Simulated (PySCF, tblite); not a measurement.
# C₅H₉FGeS: geometry, infrared bands and NMR shifts

Aim: predict the infrared bands and NMR shifts of C₅H₉FGeS (`FC[C@@H]1C=CS[CH2][GeH2]1`).

Computed with tblite 0.8.0 and PySCF 2.14.0, with density-fitted response routines of our own, on a single molecule in the gas phase. Atoms count from 0, in the outputs and in this text.

### Step 1. The molecule as given

17 atoms, charge 0, multiplicity 1; geometry from: force field or distance geometry start.

Bonds of the start (Å): F0–C1 1.37, C1–C2 1.48, C2–C3 1.48, C3–C4 1.33, C4–S5 1.78, S5–C6 1.82, C6–Ge7 1.97, Ge7–C2 1.95, C1–H8 1.12, C1–H9 1.11, C2–H10 1.13, C3–H11 1.11, C4–H12 1.09, C6–H13 1.10, C6–H14 1.13, Ge7–H15 1.53, Ge7–H16 1.55.

### Step 2. Relaxing the molecule with GFN2-xTB

The job: settings as JSON, then the geometry in Å.

```
{"job": {"kind": "relax", "xc": "GFN2-xTB", "basis": "xTB"}, "charge": 0, "multiplicity": 1}
F     -2.444000    -0.197600     1.570600
C     -2.098800     0.497900     0.442900
C     -0.775700     0.147000    -0.124200
C     -0.595300    -1.248900    -0.574600
C      0.509600    -1.524400    -1.255800
S      1.724900    -0.293700    -1.678400
C      2.213700     0.734300    -0.258700
Ge     0.747100     0.515200     1.030700
H     -2.076900     1.584000     0.734900
H     -2.885100     0.431600    -0.341300
H     -0.658200     0.772300    -1.057700
H     -1.322600    -2.054900    -0.334400
H      0.652800    -2.556600    -1.579900
H      3.167700     0.410700     0.190800
H      2.187000     1.834300    -0.516900
H      0.542600     1.737500     1.926800
H      1.104200    -0.776500     1.815500
```

Run with:

```sh
> OMP_NUM_THREADS=1 python probes_run.py task.json out
```

One launch serves the whole session: the jobs run in the order shown.

The program printed:

```text
step      E/eV     max force
  0    -683.79443    1.946
  1    -683.97549    0.870
  2    -684.07464    0.662
  3    -684.12505    0.611
  4    -684.17525    0.592
  5    -684.20859    0.515
  6    -684.23571    0.383
  7    -684.25339    0.321
  8    -684.27184    0.410
  9    -684.28658    0.346
 10    -684.29639    0.205
 11    -684.30327    0.211
 12    -684.30999    0.206
 13    -684.31739    0.221
 14    -684.32520    0.228
 15    -684.33250    0.279
 16    -684.33849    0.198
 17    -684.34352    0.168
 18    -684.34842    0.168
 19    -684.35352    0.239
 20    -684.35889    0.232
 21    -684.36447    0.230
 22    -684.37017    0.228
 23    -684.37573    0.215
 24    -684.38035    0.219
 25    -684.38336    0.122
 26    -684.38542    0.109
 27    -684.38740    0.119
 28    -684.38967    0.139
 29    -684.39208    0.114
 30    -684.39434    0.101
 31    -684.39665    0.101
 32    -684.39967    0.186
 33    -684.40386    0.235
 34    -684.40887    0.202
 35    -684.41358    0.133
 36    -684.41710    0.161
 37    -684.41973    0.145
 38    -684.42209    0.130
 39    -684.42407    0.109
 40    -684.42537    0.115
 41    -684.42645    0.156
 42    -684.42747    0.098
 43    -684.42901    0.057
 44    -684.42969    0.085
 45    -684.43090    0.110
 46    -684.43177    0.084
 47    -684.43262    0.065
 48    -684.43324    0.056
 49    -684.43388    0.063
 50    -684.43451    0.064
 51    -684.43503    0.049
 52    -684.43536    0.041
 53    -684.43561    0.038
 54    -684.43586    0.042
 55    -684.43610    0.034
 56    -684.43628    0.026
 57    -684.43640    0.023
 58    -684.43650    0.024
 59    -684.43663    0.026
 60    -684.43677    0.030
 61    -684.43691    0.027
 62    -684.43705    0.033
 63    -684.43720    0.033
 64    -684.43736    0.029
 65    -684.43751    0.031
 66    -684.43766    0.032
 67    -684.43785    0.034
 68    -684.43810    0.036
 69    -684.43843    0.050
 70    -684.43880    0.046
 71    -684.43914    0.040
 72    -684.43947    0.038
 73    -684.43986    0.053
 74    -684.44056    0.086
 75    -684.44172    0.116
 76    -684.44324    0.123
 77    -684.44470    0.097
 78    -684.44628    0.091
 79    -684.44686    0.155
 80    -684.44839    0.180
 81    -684.45031    0.114
 82    -684.45354    0.069
 83    -684.45430    0.076
 84    -684.45513    0.074
 85    -684.45621    0.063
 86    -684.45732    0.071
 87    -684.45831    0.078
 88    -684.45881    0.052
 89    -684.45909    0.039
 90    -684.45925    0.031
 91    -684.45942    0.025
 92    -684.45952    0.027
 93    -684.45961    0.022
 94    -684.45967    0.020
 95    -684.45975    0.027
 96    -684.45984    0.030
 97    -684.45991    0.022
 98    -684.45996    0.014
 99    -684.45999    0.013
100    -684.46002    0.013
101    -684.46005    0.012
102    -684.46008    0.013
103    -684.46010    0.012
104    -684.46012    0.011
105    -684.46014    0.010
106    -684.46016    0.010
107    -684.46020    0.013
108    -684.46024    0.018
109    -684.46029    0.021
110    -684.46037    0.023
111    -684.46050    0.030
112    -684.46068    0.032
113    -684.46086    0.032
114    -684.46101    0.023
115    -684.46110    0.021
116    -684.46120    0.024
117    -684.46132    0.028
118    -684.46144    0.027
119    -684.46152    0.018
120    -684.46156    0.012
121    -684.46159    0.012
122    -684.46162    0.020
123    -684.46167    0.026
124    -684.46174    0.025
125    -684.46183    0.020
126    -684.46191    0.019
127    -684.46196    0.018
128    -684.46201    0.021
129    -684.46208    0.017
130    -684.46214    0.016
131    -684.46219    0.014
132    -684.46222    0.018
133    -684.46225    0.015
134    -684.46228    0.012
135    -684.46231    0.013
136    -684.46234    0.019
137    -684.46237    0.020
138    -684.46239    0.016
139    -684.46241    0.012
140    -684.46242    0.008
```

The steps of the relaxation: (not every step is listed)

| step | energy from step 0 (eV) | largest force (eV/Å) |
| --- | --- | --- |
| 0 | 0.0000 | 1.9463 |
| 1 | -0.1811 | 0.8697 |
| 2 | -0.2802 | 0.6624 |
| 3 | -0.3306 | 0.6107 |
| 4 | -0.3808 | 0.5915 |
| 5 | -0.4142 | 0.5146 |
| 6 | -0.4413 | 0.3826 |
| 7 | -0.4590 | 0.3211 |
| 8 | -0.4774 | 0.4104 |
| 20 | -0.5645 | 0.2324 |
| 32 | -0.6052 | 0.1862 |
| 44 | -0.6353 | 0.0847 |
| 56 | -0.6418 | 0.0255 |
| 68 | -0.6437 | 0.0357 |
| 80 | -0.6540 | 0.1799 |
| 92 | -0.6651 | 0.0267 |
| 104 | -0.6657 | 0.0110 |
| 116 | -0.6668 | 0.0241 |
| 128 | -0.6676 | 0.0209 |
| 135 | -0.6679 | 0.0132 |
| 136 | -0.6679 | 0.0190 |
| 137 | -0.6679 | 0.0198 |
| 138 | -0.6680 | 0.0164 |
| 139 | -0.6680 | 0.0122 |
| 140 | -0.6680 | 0.0083 |

Distances of close pairs at the start and the end, largest changes first:

| bond | before (Å) | after (Å) | change (Å) |
| --- | --- | --- | --- |
| C2–Ge7 | 1.946 | 2.006 | +0.060 |
| Ge7–H16 | 1.553 | 1.498 | -0.055 |
| C6–H14 | 1.130 | 1.087 | -0.043 |
| C2–H10 | 1.130 | 1.096 | -0.034 |
| C1–C2 | 1.482 | 1.514 | +0.032 |
| C1–H8 | 1.125 | 1.094 | -0.031 |
| C3–H11 | 1.112 | 1.082 | -0.030 |
| Ge7–H15 | 1.529 | 1.508 | -0.021 |

The next job starts from the end point, and lists it.

### Step 3. Harmonic vibrations with GFN2-xTB

The job: settings as JSON, then the geometry in Å.

```
{"job": {"kind": "ir", "xc": "GFN2-xTB", "basis": "xTB"}, "charge": 0, "multiplicity": 1}
F     -1.999198    -0.101512     1.836943
C     -2.165346     0.342569     0.537418
C     -0.837066     0.261820    -0.184932
C     -0.535756    -1.081772    -0.750019
C      0.546552    -1.327314    -1.479836
S      1.755208    -0.091776    -1.835407
C      2.241299     0.423491    -0.141103
Ge     0.678382     0.730721     1.043209
H     -2.517276     1.375335     0.614087
H     -2.937922    -0.287369     0.084616
H     -0.818165     0.995709    -0.998583
H     -1.215213    -1.889505    -0.513367
H      0.747013    -2.285804    -1.931173
H      2.896290    -0.352947     0.250192
H      2.831470     1.323935    -0.291418
H      0.577714     2.158333     1.519730
H      0.745016    -0.181883     2.229733
```

The program printed:

```text
mode    cm-1     km/mol
  1      40.8      1.85
  2      70.7      5.61
  3      97.3      6.47
  4     170.8      4.84
  5     200.2      5.91
  6     252.0      4.42
  7     276.4      0.87
  8     390.6     19.73
  9     412.2     20.17
 10     467.6      8.24
 11     532.4      4.69
 12     559.2      4.43
 13     600.5     51.57
 14     631.3    110.90
 15     675.3     21.72
 16     694.1     26.56
 17     728.2     37.90
 18     746.8      7.71
 19     768.8     27.55
 20     813.2    209.58
 21     855.3      3.25
 22     902.1     12.53
 23     955.5     56.61
 24    1045.6      7.02
 25    1068.0      9.67
 26    1075.6     41.38
 27    1119.5      7.24
 28    1137.5     11.77
 29    1181.8      4.46
 30    1220.9      3.31
 31    1241.2      5.23
 32    1301.1     39.59
 33    1314.7      1.69
 34    1416.0      1.27
 35    1446.1      1.28
 36    1634.5     12.13
 37    1929.0    320.73
 38    2039.4    370.24
 39    2897.1     15.03
 40    2938.8     33.25
 41    2952.8     29.10
 42    2970.1     14.06
 43    3007.3      5.71
 44    3049.5     21.18
 45    3082.3     21.73
```

The strongest bands and the atoms that carry them (share of the mass-weighted mode):

| cm⁻¹ | km/mol | atoms |
| --- | --- | --- |
| 600 | 51.6 | H15 34 %, C2 13 %, C4 12 %, H11 11 % |
| 631 | 110.9 | H16 38 %, C3 11 %, C6 10 % |
| 813 | 209.6 | H16 51 %, H15 46 % |
| 956 | 56.6 | C1 33 %, F0 27 %, H10 23 % |
| 1076 | 41.4 | H10 37 %, C2 18 %, C1 18 %, H9 11 % |
| 1301 | 39.6 | H11 28 %, C2 15 %, H12 12 %, C4 12 % |
| 1929 | 320.7 | H15 86 %, H16 13 % |
| 2039 | 370.2 | H16 86 %, H15 13 % |

### Step 4. Nuclear shieldings: PBE0/pcSseg-1

Same as in step 3 but for these lines:

```diff
@@ -1,2 +1,2 @@
-{"job": {"kind": "ir", "xc": "GFN2-xTB", "basis": "xTB"}, "charge": 0, "multiplicity": 1}
+{"job": {"kind": "nmr", "xc": "PBE0", "basis": "pcSseg-1"}, "charge": 0, "multiplicity": 1}
 F     -1.999198    -0.101512     1.836943
```

With the program's defaults for keys left out, this is: GIAO PBE0/pcSseg-1 NMR shielding, non-relativistic, gas phase.

The program printed:

```text
coarse grid: 67184 points
cycle   1  E = -2769.8677014082  dE =  3.004e-01  |g| = 9.692e-01  |ddm| = 3.982e+00
cycle   2  E = -2769.8278548616  dE =  3.985e-02  |g| = 1.062e+00  |ddm| = 1.179e+00
cycle   3  E = -2769.9517774508  dE = -1.239e-01  |g| = 1.218e-01  |ddm| = 7.439e-01
cycle   4  E = -2769.9537463050  dE = -1.969e-03  |g| = 5.214e-02  |ddm| = 1.124e-01
cycle   5  E = -2769.9540968329  dE = -3.505e-04  |g| = 7.035e-03  |ddm| = 3.838e-02
cycle   6  E = -2769.9541053467  dE = -8.514e-06  |g| = 2.806e-03  |ddm| = 1.008e-02
final grid: 140776 points
cycle   7  E = -2769.9541372891  dE =  3.916e-06  |g| = 4.781e-03  |ddm| = 8.403e-03
cycle   8  E = -2769.9541235687  dE =  1.372e-05  |g| = 8.644e-03  |ddm| = 1.297e-02
cycle   9  E = -2769.9541432955  dE = -1.973e-05  |g| = 4.349e-04  |ddm| = 8.279e-03
cycle  10  E = -2769.9541433405  dE = -4.499e-08  |g| = 4.809e-05  |ddm| = 4.807e-04
cycle  11  E = -2769.9541433410  dE = -5.289e-10  |g| = 8.809e-06  |ddm| = 5.653e-05
converged SCF energy = -2769.9541433410

GIAO shielding tensors (ppm)
atom      isotropic    diamagn.    paramagn.     s11        s22        s33       span
  0 F      389.834     476.353     -86.519    321.772    380.692    467.037    145.265
  1 C       98.168     238.656    -140.488     63.833     85.864    144.807     80.974
  2 C      149.528     250.352    -100.824    126.000    152.943    169.640     43.639
  3 C       38.959     253.951    -214.993    -75.277     49.170    142.983    218.260
  4 C       51.689     255.958    -204.269    -50.976     60.639    145.403    196.379
  5 S      501.228    1055.458    -554.231    370.103    443.440    690.139    320.036
  6 C      171.539     251.808     -80.269    150.806    166.569    197.244     46.438
  7 Ge    1451.489    2754.384   -1302.895   1319.876   1479.183   1555.409    235.533
  8 H       26.689      27.834      -1.145     22.225     26.317     31.524      9.299
  9 H       26.581      27.860      -1.279     22.051     26.415     31.277      9.226
 10 H       29.571      30.913      -1.342     24.472     28.301     35.938     11.466
 11 H       24.848      31.752      -6.904     22.461     24.952     27.132      4.671
 12 H       25.082      30.281      -5.199     20.518     26.392     28.336      7.818
 13 H       29.625      29.698      -0.073     22.019     27.816     39.040     17.021
 14 H       29.962      29.756       0.207     23.802     27.861     38.223     14.421
 15 H       26.960      29.234      -2.274     19.576     21.963     39.342     19.766
 16 H       27.701      29.223      -1.523     20.227     23.261     39.615     19.388
```

Wall time 59 s (1 thread of Arm Neoverse V1, shared host); peak memory 0.98 GiB.

The references, computed at this level on geometries of the same kind, shield at (ppm): 1H TMS 31.72, 13C TMS 186.9, 19F CFCl3 170.9, 33S CS2 504, 73Ge GeMe4 1331. Their shielding less the atom's gives the shift. The references are single molecules in the gas phase, so shifts against H2O, NH3, PH3, H3PO4 or CFCl3 are not on the usual liquid scales and can be off by tens of ppm.

| atoms | environment | σ (ppm) | δ (ppm) |
| --- | --- | --- | --- |
| C3 | alkene CH | 39.0 | 148.0 |
| C4 | alkene CH | 51.7 | 135.2 |
| C1 | sp3 CH2 bonded to F | 98.2 | 88.8 |
| C2 | allylic sp3 CH bonded to Ge | 149.5 | 37.4 |
| C6 | sp3 CH2 bonded to Ge and S | 171.5 | 15.4 |
| H11 | hydrogen on an alkene CH | 24.85 | 6.87 |
| H12 | hydrogen on an alkene CH | 25.08 | 6.63 |
| H9 | hydrogen on an sp3 CH2 bonded to F | 26.58 | 5.14 |
| H8 | hydrogen on an sp3 CH2 bonded to F | 26.69 | 5.03 |
| H15 | hydrogen on a germanium bonded to 2 C, in a 6-membered ring | 26.96 | 4.76 |
| H16 | hydrogen on a germanium bonded to 2 C, in a 6-membered ring | 27.70 | 4.02 |
| H10 | hydrogen on an allylic sp3 CH bonded to Ge | 29.57 | 2.15 |
| H13 | hydrogen on an sp3 CH2 bonded to Ge and S | 29.62 | 2.09 |
| H14 | hydrogen on an sp3 CH2 bonded to Ge and S | 29.96 | 1.75 |
| F0 | fluorine on an sp3 carbon | 389.8 | -218.9 |
| S5 | sulfide sulfur | 501 | 3 |
| Ge7 | germanium bonded to 2 C, 2 H, in a 6-membered ring | 1451 | -121 |

The run also stored atomic charges by several schemes (e):

| atoms | Mulliken | IAO | Hirshfeld | ESP fit |
| --- | --- | --- | --- | --- |
| F0 | -0.34 | -0.33 | -0.11 | -0.23 |
| C1 | 0.26 | 0.04 | 0.02 | -0.02 |
| C2 | -0.60 | -0.36 | -0.11 | 0.26 |
| C3 | -0.05 | -0.15 | -0.05 | -0.48 |
| C4 | -0.23 | -0.29 | -0.08 | 0.07 |
| S5 | 0.02 | 0.12 | 0.00 | -0.20 |
| C6 | -0.56 | -0.60 | -0.16 | -0.39 |
| Ge7 | 0.51 | 0.64 | 0.33 | 0.29 |

Mayer bond orders: F0–C1 0.87, C1–C2 1.02, C2–C3 0.99, C3–C4 1.83, C4–S5 1.07, S5–C6 0.95, C6–Ge7 0.89, Ge7–C2 0.84.

Ring of atoms C2, C3, C4, S5, C6, Ge7: NICS(0) -3.9, NICS(1) -4.7, NICS(1)zz -1.0 ppm (means of both faces).

The two faces differ (NICS(1)zz 1.5 and -3.6 ppm).

Orbitals, density, ELF and potential are computed afterwards from the orbital file.

Frontier orbitals at PBE0/pcSseg-1, with the share of their density that lies nearest to each atom:

| orbital | energy (eV) | lies on |
| --- | --- | --- |
| HOMO | -6.29 | S5 59 %; C3 11 %; C4 7 % |
| LUMO | -0.39 | C3, C4 about 25 % each; S5 11 %; H11, H12 about 7 % each |

ELF in a plane through or near 6 of the atoms.

Values, 10 rows by 14 columns:
```
0.00 0.00 0.00 0.00 0.00 0.00 0.00 0.00 0.00 0.00 0.00 0.00 0.00 0.00
0.00 0.00 0.00 0.00 0.00 0.01 0.18 0.24 0.02 0.00 0.00 0.00 0.00 0.00
0.00 0.00 0.00 0.00 0.01 0.32 0.99 1.00 0.91 0.01 0.00 0.00 0.00 0.00
0.00 0.00 0.08 0.67 0.31 0.32 0.29 0.64 0.29 0.00 0.01 0.01 0.00 0.00
0.00 0.01 0.11 0.74 0.27 0.89 0.18 0.43 0.58 0.39 0.67 0.18 0.01 0.00
0.00 0.00 0.04 0.31 0.78 0.28 0.04 0.67 0.28 0.75 0.95 0.90 0.07 0.00
0.00 0.02 0.67 0.91 0.74 0.80 0.56 0.24 0.56 0.02 0.95 0.98 0.04 0.00
0.00 0.00 0.06 0.13 0.06 0.91 0.72 0.34 0.31 0.06 0.00 0.00 0.00 0.00
0.00 0.00 0.00 0.00 0.04 0.81 0.29 0.03 0.01 0.00 0.00 0.00 0.00 0.00
0.00 0.00 0.00 0.00 0.00 0.00 0.00 0.00 0.00 0.00 0.00 0.00 0.00 0.00
```
The map spans 10.9 Å across and 10.8 Å up, centred on the molecule. Atoms in the plane (x, y in Å): C1 (2.2, 0.2), C2 (0.8, -0.1), C4 (-0.9, -1.8), C6 (-2.2, 0.6), H9 (2.9, -0.7), H15 (-0.1, 2.7).

log10 of the density (e/Å³) in the same plane.

Ten even steps from '0' (-4.0) to '9' (1.5):
```
0000000000000000000000000000
0000000000011110000000000000
0000000001222322210000000000
0000000012344444321000000000
0000012223455665432100000000
0000123334456765532211100000
0012345555566765543333221000
0022456666678876545555431100
0023456797767766666766532100
0023456787666677777976542200
0023456676655678877777643200
0023456676666677766677643200
0023456667777787654555432100
0012345556787776654333321000
0001233446676655543211100000
0000122345665544332110000000
0000001234444332211000000000
0000000012222211000000000000
0000000000000000000000000000
0000000000000000000000000000
```
The map spans 10.9 Å across and 10.8 Å up, centred on the molecule. Atoms in the plane (x, y in Å): C1 (2.2, 0.2), C2 (0.8, -0.1), C4 (-0.9, -1.8), C6 (-2.2, 0.6), H9 (2.9, -0.7), H15 (-0.1, 2.7).

On the surface of density 0.002 e/bohr³ the electrostatic potential runs from -0.96 V near F0 to 1.01 V near H8.

### Step 5. Summary of results

| quantity | value |
| --- | --- |
| strongest single infrared mode (GFN2-xTB) | 2039 cm⁻¹, 370 km/mol |
| zero-point energy (GFN2-xTB) | 75.6 kcal/mol |
| 13C shifts against TMS (PBE0/pcSseg-1) | 148.0, 135.2, 88.8, 37.4, 15.4 ppm |
| 1H shifts against TMS (PBE0/pcSseg-1) | 6.87, 6.63, 5.14, 5.03, 4.76, 4.02, 2.15, 2.09, 1.75 ppm |
| 19F shifts against CFCl3 (PBE0/pcSseg-1) | -218.9 ppm |
| 33S shifts against CS2 (PBE0/pcSseg-1) | 3 ppm |
| 73Ge shifts against GeMe4 (PBE0/pcSseg-1) | -121 ppm |
| surface potential, least and greatest | -0.96 V and 1.01 V |

In words: The optimisation took 140 steps and gained 0.668 eV; among the close pairs (by a distance rule), C2–Ge7 changed most, from 1.946 to 2.006 Å. No mode is imaginary among the 45: a minimum at this level. The strongest single mode, at 2039 cm⁻¹, moves mainly H16. Unscaled tight-binding wavenumbers are off by several per cent, some by more. Its intensities can rank the bands wrongly. At PBE0/pcSseg-1: Shielding is most anisotropic at S5 (span 320 ppm, paramagnetic term -554 ppm). At PBE0/pcSseg-1, counted by nearest atom on the grid, the HOMO lies on S5 59 %; C3 11 %, the LUMO on C3, C4 about 25 % each; S5 11 %. Spin-orbit coupling is left out, which matters for shieldings and couplings at and beside the heavy atoms.
